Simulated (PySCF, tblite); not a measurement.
# C₄H₅Cl₂FGe: geometry, infrared bands and NMR shifts

What infrared bands and NMR shifts should C₄H₅Cl₂FGe (`CC#C[C@](F)(Cl)[GeH2][Cl]`) show?

Computed with tblite 0.8.0 and PySCF 2.14.0, with density-fitted response routines of our own, on a single molecule in the gas phase. Atoms are numbered from 0 throughout.

## Step 1: Starting geometry

13 atoms, charge 0, multiplicity 1; geometry from: force field or distance geometry start.

Bonds of the start (Å): C0–C1 1.45, C1–C2 1.22, C2–C3 1.45, C3–F4 1.38, C3–Cl5 1.79, C3–Ge6 1.94, Ge6–Cl7 2.17, C0–H8 1.11, C0–H9 1.12, C0–H10 1.11, Ge6–H11 1.54, Ge6–H12 1.55.

## Step 2: Optimising the geometry with GFN2-xTB

Job settings and geometry (Å):

```
{"job": {"kind": "relax", "xc": "GFN2-xTB", "basis": "xTB"}, "charge": 0, "multiplicity": 1}
C     -2.654300     0.936400     0.047100
C     -1.421200     0.179900     0.083600
C     -0.378800    -0.456700     0.134400
C      0.860600    -1.206300     0.168700
F      0.836300    -2.198900    -0.785400
Cl     1.034900    -1.968000     1.775500
Ge     2.363500    -0.016900    -0.153800
Cl     2.394300     1.557900     1.342900
H     -3.130700     0.813800    -0.947000
H     -3.357300     0.566600     0.837600
H     -2.448200     2.010900     0.223100
H      2.216300     0.605200    -1.558000
H      3.680200    -0.823500    -0.065000
```

Command:

```console
> OMP_NUM_THREADS=1 python probes_run.py task.json out
```

The driver reads the jobs from task.json and runs them one after another.

**Question.** This job is followed by: GFN2-xTB harmonic vibrations, gas phase; GIAO PBE0/pcSseg-1 NMR shielding, non-relativistic, gas phase. What will the session give for the following? strongest single infrared mode (GFN2-xTB); zero-point energy (GFN2-xTB); 13C shifts against TMS (PBE0/pcSseg-1); 1H shifts against TMS (PBE0/pcSseg-1, means over atoms taken as alike); 19F shifts against CFCl3 (PBE0/pcSseg-1); 35Cl shifts against HCl (PBE0/pcSseg-1); 73Ge shifts against GeMe4 (PBE0/pcSseg-1).

The runs gave:

```
                                                              quantity                        value
                             strongest single infrared mode (GFN2-xTB)        1943 cm⁻¹, 376 km/mol
                                          zero-point energy (GFN2-xTB)                44.0 kcal/mol
                                13C shifts against TMS (PBE0/pcSseg-1)  106.9, 104.9, 79.5, 5.2 ppm
1H shifts against TMS (PBE0/pcSseg-1, means over atoms taken as alike)         5.50, 5.38, 2.24 ppm
                              19F shifts against CFCl3 (PBE0/pcSseg-1)                   -130.5 ppm
                               35Cl shifts against HCl (PBE0/pcSseg-1)                 364, -77 ppm
                             73Ge shifts against GeMe4 (PBE0/pcSseg-1)                      -30 ppm
```

Relaxing lowered the energy by 0.196 eV in 85 steps; the close pair that moved most is C3–Ge6, from 1.944 to 2.030 Å. The lowest mode is slightly imaginary (19i cm⁻¹), a soft motion within the noise of the Hessian, so the minimum is not strictly shown. The strongest single mode, at 1943 cm⁻¹, moves mainly H12. Unscaled tight-binding wavenumbers are off by several per cent, some by more. Its intensities can rank the bands wrongly. At PBE0/pcSseg-1: Shielding is most anisotropic at Cl5 (span 732 ppm, paramagnetic term -561 ppm). Spin-orbit coupling is left out, which matters for shieldings and couplings at and beside the heavy atoms.

Wall-clock with 13 atoms in the input: PBE0/pcSseg-1 NMR shielding in PySCF, 65 s, on one thread of Arm Neoverse N1. Time covers all that its run computed. The hosts were shared with other jobs.
